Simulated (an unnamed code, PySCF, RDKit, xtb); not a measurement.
**C4H7AlO2: ranking a sample of isomers**

Which of a sample of isomers of C4H7AlO2 is the most stable in the gas at 298.15 K, and what are its properties? The sample is small against all isomers, and the most stable one of this formula need not be in it.

The funnel: GFN2-xTB relaxations, single points with a density functional, relaxations at B3LYP-D3(BJ)/def2-SVP, harmonic vibrations (at GFN2-xTB), and a last energy at a higher level. All values are calculated.

## Step 1: Drawing up candidates

Isomers were taken from a list of plausible structures; this is a sample, not all of them. That gives 3 candidates.

```csv
label,SMILES,spin
c159,[CH3][Al]([CH]=O)[CH2]C=O,singlet
c377,O=C[CH2][AlH][CH2]C=O,singlet
c942,[CH3][AlH][CH](C=O)C=O,singlet
```

Candidates are built by distance geometry, with a force field where one applies, in up to four conformers (letters a to d).

## Step 2: Cheap relaxation of all starts

All 12 starts are relaxed the same way. One of them, c942d (taken from a list of positional isomers, embedded by distance geometry and UFF), in full:

start.xyz reads:

```xyz
14
c942d
C      1.264769    -2.875499     0.333841
C     -0.744992    -0.299864    -0.857111
C     -1.761741    -0.507105     0.198969
C      0.225666     0.789424    -0.445825
Al     0.260808    -2.055227    -1.108644
O     -1.524365    -0.777721     1.369637
O      0.885496     0.748627     0.583457
H      1.758607    -3.842234    -0.035978
H      0.654726    -3.086865     1.209324
H      2.051205    -2.147641     0.693368
H      0.198114    -2.743005    -2.598324
H     -1.197069    -0.085844    -1.803360
H     -2.856774    -0.317688    -0.094273
H      0.301301     1.642964    -1.141688
```

Command:

```sh
xtb start.xyz --gfn 2 --opt
```

What it wrote (excerpt; [...] marks lines left out):

```text
* xtb version 6.7.1
[...]
          :  # basis functions                  41          :
[...]
          :  # electrons                        38          :
[...]
          :  Hamiltonian                  GFN2-xTB          :
[...]
          :  net charge                          0          :
          :  unpaired electrons                  0          :
[...]
   *** convergence criteria satisfied after 14 iterations ***
[...]
   *** GEOMETRY OPTIMIZATION CONVERGED AFTER 41 ITERATIONS ***
[...]
   *** convergence criteria satisfied after 3 iterations ***
[...]
         ::                     SUMMARY                     ::
         :::::::::::::::::::::::::::::::::::::::::::::::::::::
         :: total energy             -21.390004151358 Eh    ::
         :: gradient norm              0.000837490592 Eh/a0 ::
         :: HOMO-LUMO gap              1.042524288724 eV    ::
         ::.................................................::
         :: SCC energy               -21.629568802470 Eh    ::
         :: -> isotropic ES            0.066136155151 Eh    ::
         :: -> anisotropic ES          0.005643351383 Eh    ::
         :: -> anisotropic XC          0.003610731314 Eh    ::
         :: -> dispersion             -0.009007949979 Eh    ::
         :: repulsion energy           0.239564651112 Eh    ::
         :: add. restraining           0.000000000000 Eh    ::
         :: total charge               0.000000000000 e     ::
         :::::::::::::::::::::::::::::::::::::::::::::::::::::
[...]
        19        2.0000           -0.3562842              -9.6950 (HOMO)
        20                         -0.3179721              -8.6525 (LUMO)
[...]
          | TOTAL ENERGY              -21.390004151358 Eh   |
          | GRADIENT NORM               0.000837490592 Eh/α |
          | HOMO-LUMO GAP               1.042524288724 eV   |
           -------------------------------------------------
[...]
```

## Step 3: What the search left

12 of the 12 relaxations converged; 1 ended on a minimum already found. 11 distinct structures remain:

```csv
label,start,SMILES after,spin,energy (kcal/mol),note
c377b,drawn,[CH2][CH][O][AlH][O][CH][CH2] ‡,singlet,0.0,bonds changed
c377c,drawn,[CH2][CH][O][AlH][O][CH][CH2] ‡,singlet,0.0,bonds changed
c377d,drawn,[CH2][CH][O][AlH][O][CH][CH2] ‡,singlet,0.1,bonds changed
c377a,drawn,[CH2][CH][O][AlH][O][CH][CH2] ‡,singlet,0.2,bonds changed
c942d,drawn,[CH3][AlH]1[O][CH][CH][CH][O]1 ‡,singlet,11.6,bonds changed
c942c,drawn,[CH3][AlH][O][CH][CH][CH][O] ‡,singlet,38.5,bonds changed
c942b,drawn,[CH3][AlH][O][CH][CH][CH][O] ‡,singlet,38.9,bonds changed
c942a,drawn,[CH3][AlH][O][CH][CH][CH][O] ‡,singlet,39.0,bonds changed
c159b,drawn,[CH2][CH][O][Al]([CH3])[CH][O] ‡,singlet,67.5,bonds changed
c159d,drawn,[CH2][CH][O][Al]([CH3])[CH][O] ‡,singlet,69.3,bonds changed
c159a,drawn,[CH2][CH][O][Al]([CH3])[CH][O] ‡,singlet,69.6,bonds changed
```

‡ marks the bonded skeleton alone, with all bonds drawn single: no Lewis structure was assigned that passes a check against the bond lengths.

## Step 4: Screening with a density functional

A choice of the minima (the low ones first, few conformers of a pattern, up to a cap) and the lowest that fell apart get a single point at r2SCAN-D4/def2-SVP on the tight-binding geometry, and one at HF/STO-3G for comparison. The lowest singlets are also tried as triplets at the same geometry (label ending in t). Within 40 kcal/mol but not screened, among others: c377d, c377a, c942a. The first, c377b:

input.yaml reads:

```yaml
crystal:
  periodic: [false, false, false]
  atoms:
    - {symbol: C, position_ang: [-1.058259, -1.657283, -1.274135]}
    - {symbol: C, position_ang: [-1.044730, -2.975739, -1.197182]}
    - {symbol: C, position_ang: [3.226994, -0.781556, 2.713919]}
    - {symbol: C, position_ang: [2.618120, 0.268990, 2.194335]}
    - {symbol: Al, position_ang: [-0.114993, 0.090295, 0.973047]}
    - {symbol: O, position_ang: [-0.619124, -0.840519, -0.297308]}
    - {symbol: O, position_ang: [1.401201, 0.226198, 1.618611]}
    - {symbol: H, position_ang: [-1.435895, -1.134536, -2.146895]}
    - {symbol: H, position_ang: [-1.412054, -3.581084, -2.004109]}
    - {symbol: H, position_ang: [-0.664614, -3.478381, -0.324480]}
    - {symbol: H, position_ang: [-1.163043, 0.947235, 1.605897]}
    - {symbol: H, position_ang: [2.767848, -1.755234, 2.695408]}
    - {symbol: H, position_ang: [4.196140, -0.692250, 3.167427]}
    - {symbol: H, position_ang: [3.065821, 1.257557, 2.201243]}
basis:
  gaussian:
    orbitals: def2-SVP
magnetization:
  spin_polarized: false
scf:
  lower_state_search: "off"
hamiltonian:
  xc: {name: r2SCAN}
  dispersion: d4
output:
  orbitals: {seedname: orbitals}
```

Command:

```sh
dft run input.yaml --threads 2 --pin off --max-ram 5220MiB --events-out events.jsonl --progress --plain --runs-dir runs
```

What it wrote (excerpt; [...] marks lines left out):

```text
Warning: RAYON_NUM_THREADS=2 ignored (pool sized by the plan → 2); use --threads N
Functional definition: r2SCAN
  name "r2SCAN"
[...]
1517 factors; their error is unknown
[...]
mean field -14940.14432934 eV, -549.0401773096 hartree, gradient 6.0e-6 eV, S^2 0.000000; 0 other end points of the search recorded, 0 dependent functions left out
reference -14940.14434326 eV, -549.0401778211 hartree; 30, 30 occupied and 107, 107 virtual orbitals, 1517 factors
Total energy: -14940.21522913 eV, -549.0427828288 hartree
Checks for a lower state left out: stability, starts, cluster_reference, orbital_swaps, neighbouring_geometries, increment
```

Run time: 1.6 s. Hardware: 2 threads of Intel Xeon 6975P-C (Granite Rapids), shared host; peak memory 0.17 GiB.

Relative energies in kcal/mol, each column from its lowest structure that stays in one piece:

```csv
label,SMILES,spin,GFN2-xTB,HF/STO-3G,r2SCAN-D4/def2-SVP
c942d,[CH3][AlH]1[O][CH][CH][CH][O]1 ‡,singlet,11.6,0.0,0.0
c377c,[CH2][CH][O][AlH][O][CH][CH2] ‡,singlet,0.0,68.9,32.7
c377b,[CH2][CH][O][AlH][O][CH][CH2] ‡,singlet,0.0,69.6,33.0
c942c,[CH3][AlH][O][CH][CH][CH][O] ‡,singlet,38.5,60.6,40.4
c942b,[CH3][AlH][O][CH][CH][CH][O] ‡,singlet,38.9,61.7,42.1
c942dt,[CH3][AlH]1[O][CH][CH][CH][O]1 ‡,triplet,–,–,65.5
c377ct,[CH2][CH][O][AlH][O][CH][CH2] ‡,triplet,–,–,129.4
```

‡ marks the bonded skeleton alone, with all bonds drawn single: no Lewis structure was assigned that passes a check against the bond lengths.

Measured from c942d, GFN2-xTB misplaces c377b by 45 kcal/mol against r2SCAN-D4/def2-SVP, so minima dropped on its energies alone could hide the lowest isomer.

## Step 5: A second chance for lost patterns

Some ordinary bonding patterns rearranged or fell apart under GFN2-xTB. Their starts are relaxed at r2SCAN-D4/def2-SVP instead (label ending in r). The first, c159ar:

input.yaml reads:

```yaml
crystal:
  periodic: [false, false, false]
  atoms:
    - {symbol: C, position_ang: [1.874752, 1.253810, -1.109071]}
    - {symbol: C, position_ang: [1.894204, -1.788377, -2.669257]}
    - {symbol: C, position_ang: [-0.898665, -0.793150, -0.980112]}
    - {symbol: C, position_ang: [-0.944469, -2.050128, -0.128501]}
    - {symbol: Al, position_ang: [0.965504, -0.407402, -1.633223]}
    - {symbol: O, position_ang: [1.365251, -2.834804, -2.949925]}
    - {symbol: O, position_ang: [-0.424860, -2.016028, 0.994556]}
    - {symbol: H, position_ang: [2.811072, 1.045474, -0.549521]}
    - {symbol: H, position_ang: [2.150452, 1.831458, -2.036132]}
    - {symbol: H, position_ang: [1.164780, 1.889377, -0.481328]}
    - {symbol: H, position_ang: [2.947986, -1.645585, -3.016924]}
    - {symbol: H, position_ang: [-1.220834, 0.054305, -0.372991]}
    - {symbol: H, position_ang: [-1.590424, -0.896739, -1.865189]}
    - {symbol: H, position_ang: [-1.429852, -2.915767, -0.479453]}
basis:
  gaussian: {orbitals: def2-SVP}
hamiltonian: {xc: {name: r2SCAN}, dispersion: d4}
scf: {lower_state_search: "off"}
relax: {f_tol: 0.01}
output: {orbitals: {seedname: orbitals}}
```

Command:

```sh
dft run input.yaml --threads 2 --pin off --max-ram 5220MiB --events-out events.jsonl --progress --plain --runs-dir runs
```

What it wrote (excerpt; [...] marks lines left out):

```text
Warning: RAYON_NUM_THREADS=2 ignored (pool sized by the plan → 2); use --threads N
[...]
[... 2 set-up lines as earlier in the session ...]
[...]
1517 factors; their error is unknown
[...]
mean field -14938.19757462 eV, -548.9686353934 hartree, gradient 2.3e-6 eV, S^2 0.000000; 0 other end points of the search recorded, 0 dependent functions left out
[...]
reference -14938.19758622 eV, -548.9686358195 hartree; 30, 30 occupied and 107, 107 virtual orbitals, 1517 factors
[...]
Atom 10 at     2.570651    -1.999076    -3.120105 Å, force    -0.000056    -0.000321    -0.001052 eV/Å
Atom 11 at    -1.135449     0.207978    -0.831553 Å, force     0.001245     0.002391     0.000119 eV/Å
Atom 12 at    -1.865074    -0.988181    -2.046464 Å, force     0.000530    -0.001210     0.001043 eV/Å
Atom 13 at    -1.006637    -2.860326    -0.489491 Å, force    -0.000145    -0.001236    -0.000387 eV/Å
Dipole moment:    -0.133568     0.396378    -0.094427 e Å
Checks for a lower state left out: stability, starts, cluster_reference, orbital_swaps, neighbouring_geometries, increment
```

Run time: 89 s. Hardware: 2 threads of Intel Xeon 6975P-C (Granite Rapids), shared host; peak memory 0.2 GiB.

Energies at r2SCAN-D4/def2-SVP after that relaxation, from the lowest structure of the screen (which was not relaxed at this level):

```
 label                              SMILES     spin  energy (kcal/mol)
c159ar  [CH3][Al]1([CH][O])[CH2][CH][O]1 ‡  singlet               49.6
c377ar   [O][CH][CH2][AlH]1[CH2][CH][O]1 ‡  singlet               43.3
```

‡ marks the bonded skeleton alone, with all bonds drawn single: no Lewis structure was assigned that passes a check against the bond lengths.

## Step 6: Third filter: density-functional geometries

3 candidates are relaxed at B3LYP-D3(BJ)/def2-SVP (chosen among the lowest in one piece, one conformer a pattern). The first, c942d:

input.yaml reads:

```yaml
basis:
  gaussian:
    orbitals: def2-SVP
crystal:
  periodic: [false, false, false]
  atoms:
    - {symbol: C, position_ang: [1.451747, -2.927737, 0.730390]}
    - {symbol: C, position_ang: [-1.252351, 0.669734, -0.539259]}
    - {symbol: C, position_ang: [-1.863391, -0.542499, -0.246998]}
    - {symbol: C, position_ang: [0.086313, 0.686898, -0.907606]}
    - {symbol: Al, position_ang: [0.429000, -2.122732, -0.775325]}
    - {symbol: O, position_ang: [-1.284167, -1.663021, -0.282468]}
    - {symbol: O, position_ang: [0.816363, -0.338207, -0.998555]}
    - {symbol: H, position_ang: [1.923179, -3.856098, 0.397370]}
    - {symbol: H, position_ang: [0.840118, -3.193231, 1.599787]}
    - {symbol: H, position_ang: [2.261867, -2.297049, 1.112743]}
    - {symbol: H, position_ang: [0.285883, -2.671552, -2.205742]}
    - {symbol: H, position_ang: [-1.811166, 1.587269, -0.480597]}
    - {symbol: H, position_ang: [-2.924239, -0.541709, 0.037836]}
    - {symbol: H, position_ang: [0.556595, 1.652257, -1.138183]}
hamiltonian:
  xc: {name: B3LYP}
  dispersion: d3bj
scf:
  lower_state_search: off
relax:
  f_tol: 0.006
```

Command:

```sh
dft run input.yaml --threads 2 --pin off --max-ram 5220MiB --events-out events.jsonl --progress --plain --runs-dir runs
```

What it wrote (excerpt; [...] marks lines left out):

```text
Warning: RAYON_NUM_THREADS=2 ignored (pool sized by the plan → 2); use --threads N
[...]
Functional definition: B3LYP
  name "B3LYP"
[...]
1493 factors; integrals over basis functions are off by at most 4.1e-4 eV
[...]
mean field -14947.53184455 eV, -549.3116634862 hartree, gradient 3.5e-6 eV, S^2 0.000000; 0 other end points of the search recorded, 0 dependent functions left out
[...]
Atom 10 at     0.368886    -2.828971    -2.264821 Å, force     0.000135    -0.000256     0.000037 eV/Å
Atom 11 at    -1.764347     1.571591    -0.370729 Å, force    -0.000091     0.000243     0.000071 eV/Å
Atom 12 at    -2.916582    -0.550840     0.101190 Å, force    -0.000717    -0.000021    -0.000369 eV/Å
Atom 13 at     0.586942     1.660611    -1.090919 Å, force     0.000054     0.000462    -0.000593 eV/Å
Dipole moment:    -0.380597     0.702446     0.184579 e Å
Checks for a lower state left out: stability, starts, cluster_reference, orbital_swaps, neighbouring_geometries, increment
```

It took 26 s on 2 threads of Intel Xeon 6975P-C (Granite Rapids), shared host; peak memory 0.35 GiB.

Energy change by step (eV): 0.0000, -0.1100, -0.1244, -0.1246, -0.1256, -0.1272, -0.1302, -0.1304, -0.1304.

After the run. Bond lengths: C2–C3 1.401 Å, C2–C4 1.401 Å, C1–Al5 1.960 Å, C3–O6 1.271 Å, Al5–O6 1.882 Å, C4–O7 1.271 Å, Al5–O7 1.882 Å, C1–H8 1.103 Å, C1–H9 1.104 Å, C1–H10 1.104 Å, Al5–H11 1.585 Å, C2–H12 1.090 Å, C3–H13 1.104 Å, C4–H14 1.104 Å. Some angles: C2–C3–O6 125.7°, C3–C2–C4 121.4°, C2–C4–O7 125.7°, C1–Al5–O6 109.6°, C1–Al5–O7 109.6°, O6–Al5–O7 92.7°, C3–O6–Al5 127.3°, C4–O7–Al5 127.3°, C2–C3–H13 118.5°, O6–C3–H13 115.9°.

## Step 7: The relaxed candidates

```csv
label,spin,r2SCAN-D4/def2-SVP (kcal/mol),"B3LYP-D3(BJ)/def2-SVP, relaxed (kcal/mol)",time
c942d,singlet,0.0,0.0,26 s
c377c,singlet,32.7,26.3,80 s
c942c,singlet,40.4,38.0,97 s
```

c942d: Bond lengths: C2–C3 1.401 Å, C2–C4 1.401 Å, C1–Al5 1.960 Å, C3–O6 1.271 Å, Al5–O6 1.882 Å, C4–O7 1.271 Å, Al5–O7 1.882 Å, C1–H8 1.103 Å, C1–H9 1.104 Å, C1–H10 1.104 Å, Al5–H11 1.585 Å, C2–H12 1.090 Å, C3–H13 1.104 Å, C4–H14 1.104 Å. Some angles: C2–C3–O6 125.7°, C3–C2–C4 121.4°, C2–C4–O7 125.7°, C1–Al5–O6 109.6°, C1–Al5–O7 109.6°, O6–Al5–O7 92.7°, C3–O6–Al5 127.3°, C4–O7–Al5 127.3°, C2–C3–H13 118.5°, O6–C3–H13 115.9°.

c377c: Bond lengths: C1–C2 1.338 Å, C3–C4 1.338 Å, C1–O6 1.352 Å, Al5–O6 1.705 Å, C4–O7 1.348 Å, Al5–O7 1.711 Å, C1–H8 1.097 Å, C2–H9 1.091 Å, C2–H10 1.093 Å, Al5–H11 1.561 Å, C3–H12 1.094 Å, C3–H13 1.091 Å, C4–H14 1.098 Å. Some angles: C2–C1–O6 126.1°, C3–C4–O7 126.0°, C1–O6–Al5 140.6°, O6–Al5–O7 117.4°, C4–O7–Al5 140.3°, C1–C2–H9 119.6°, C1–C2–H10 121.7°, C2–C1–H8 121.4°, O6–C1–H8 112.5°, C3–C4–H14 121.0°.

c942c: Bond lengths: C2–C3 1.367 Å, C2–C4 1.441 Å, C1–Al5 1.946 Å, C3–O6 1.312 Å, Al5–O6 1.777 Å, C4–O7 1.205 Å, C1–H8 1.103 Å, C1–H9 1.104 Å, C1–H10 1.102 Å, Al5–H11 1.575 Å, C2–H12 1.091 Å, C3–H13 1.100 Å, C4–H14 1.164 Å. Some angles: C2–C3–O6 126.3°, C3–C2–C4 123.2°, C2–C4–O7 129.4°, C1–Al5–O6 116.0°, C3–O6–Al5 130.8°, C2–C3–H13 119.4°, O6–C3–H13 114.4°, C3–C2–H12 119.5°, C4–C2–H12 117.3°, C2–C4–H14 113.8°.

## Step 8: Vibrations and thermal terms

The lowest few in one piece go on as finalists. In this search the thermal terms come from GFN2-xTB at its own nearest minimum. The first, c942d:

start.xyz reads:

```xyz
14
c942d
C      1.405059    -2.874581     0.695871
C     -1.214276     0.638002    -0.486019
C     -1.860601    -0.576124    -0.221355
C      0.124267     0.676746    -0.896724
Al     0.423483    -2.145303    -0.836013
O     -1.337214    -1.730335    -0.317206
O      0.875549    -0.333617    -1.070146
H      1.919747    -3.820602     0.457389
H      0.731207    -3.076461     1.547246
H      2.173630    -2.167795     1.055629
H      0.368886    -2.828971    -2.264821
H     -1.764347     1.571591    -0.370729
H     -2.916582    -0.550840     0.101190
H      0.586942     1.660611    -1.090919
```

Command:

```sh
xtb start.xyz --gfn 2 --ohess tight
```

What it wrote (excerpt; [...] marks lines left out):

```text
[...]
         ::                     SUMMARY                     ::
         :::::::::::::::::::::::::::::::::::::::::::::::::::::
         :: total energy             -21.390006309129 Eh    ::
         :: gradient norm              0.000149864752 Eh/a0 ::
         :: HOMO-LUMO gap              1.049525277695 eV    ::
         ::.................................................::
         :: SCC energy               -21.629556195444 Eh    ::
         :: -> isotropic ES            0.066137109524 Eh    ::
         :: -> anisotropic ES          0.005644253254 Eh    ::
         :: -> anisotropic XC          0.003585428317 Eh    ::
         :: -> dispersion             -0.009017747054 Eh    ::
         :: repulsion energy           0.239549886315 Eh    ::
         :: add. restraining           0.000000000000 Eh    ::
         :: total charge              -0.000000000000 e     ::
         :::::::::::::::::::::::::::::::::::::::::::::::::::::
[...]
          | TOTAL ENERGY              -21.390006309126 Eh   |
          | TOTAL ENTHALPY            -21.284335693863 Eh   |
          | TOTAL FREE ENERGY         -21.328197079440 Eh   |
          | GRADIENT NORM               0.000150013459 Eh/α |
[...]
```

## Step 9: Zero-point energy and free-energy terms

As xtb prints them, at 298.15 K, with its own treatment of low modes:

```
label                            SMILES     spin  lowest mode (cm⁻¹)  zero-point (kcal/mol)  G − E (kcal/mol)
c942d  [CH3][AlH]1[O][CH][CH][CH][O]1 ‡  singlet                  68                   59.9              38.8
c377c   [CH2][CH][O][AlH][O][CH][CH2] ‡  singlet                 28i                   61.3              39.4
c942c    [CH3][AlH][O][CH][CH][CH][O] ‡  singlet                  37                   59.3              37.1
```

‡ marks the bonded skeleton alone, with all bonds drawn single: no Lewis structure was assigned that passes a check against the bond lengths.

c377c keeps an imaginary mode, a small one that points to a nearly free motion; the harmonic terms are rough for it.

## Step 10: Energies at the top level

Single points at CCSD(T)/def2-SVP + MP2/def2-TZVPP - MP2/def2-SVP on the refined geometries decide the order.

c942d, CCSD(T)/def2-SVP:

input.yaml reads:

```yaml
crystal:
  periodic: [false, false, false]
  atoms:
    - {symbol: C, position_ang: [1.405059, -2.874581, 0.695871]}
    - {symbol: C, position_ang: [-1.214276, 0.638002, -0.486019]}
    - {symbol: C, position_ang: [-1.860601, -0.576124, -0.221355]}
    - {symbol: C, position_ang: [0.124267, 0.676746, -0.896724]}
    - {symbol: Al, position_ang: [0.423483, -2.145303, -0.836013]}
    - {symbol: O, position_ang: [-1.337214, -1.730335, -0.317206]}
    - {symbol: O, position_ang: [0.875549, -0.333617, -1.070146]}
    - {symbol: H, position_ang: [1.919747, -3.820602, 0.457389]}
    - {symbol: H, position_ang: [0.731207, -3.076461, 1.547246]}
    - {symbol: H, position_ang: [2.173630, -2.167795, 1.055629]}
    - {symbol: H, position_ang: [0.368886, -2.828971, -2.264821]}
    - {symbol: H, position_ang: [-1.764347, 1.571591, -0.370729]}
    - {symbol: H, position_ang: [-2.916582, -0.550840, 0.101190]}
    - {symbol: H, position_ang: [0.586942, 1.660611, -1.090919]}
basis:
  gaussian: {orbitals: def2-SVP}
correlation: {method: ccsd_t, frozen_orbitals: {Al: 5, H: 0, O: 1, C: 1}}
```

Command:

```sh
dft run input.yaml --threads 2 --pin off --max-ram 5220MiB --events-out events.jsonl --progress --plain --runs-dir runs
```

What it wrote (excerpt; [...] marks lines left out):

```text
Warning: RAYON_NUM_THREADS=2 ignored (pool sized by the plan → 2); use --threads N
Functional definition: HF
  name "HF"
[...]
1365 factors; integrals over basis functions are off by at most 1.4e-3 eV
[...]
mean field -14883.76785915 eV, -546.9683802437 hartree, gradient 2.2e-6 eV, S^2 0.000000; 0 other end points of the search recorded, 0 dependent functions left out
11 core orbitals not correlated: weight in the atoms' cores, before any rotation towards them, 1.000 or more for the frozen orbitals, at most 0.000 for the correlated occupied ones
reference -14883.76785915 eV, -546.9683802437 hartree; 19, 19 occupied and 107, 107 virtual orbitals, 1365 factors
second order -25.96650322 eV of doubles, -0.00000000 eV of singles
cycle   1  -26.40801512 eV  change   -4.4e-1 eV  update   1.4e-1
[...]
cycle  10  -27.37447234 eV  change   -1.0e-5 eV  update   1.1e-5
perturbative correction -0.93846636 eV, -0.0344880024 hartree
Total energy: -14912.08079785 eV, -548.0088615497 hartree
```

It took 14 s on 2 threads of Intel Xeon 6975P-C (Granite Rapids), shared host; peak memory 1.1 GiB.

[end of part 1 of 2]
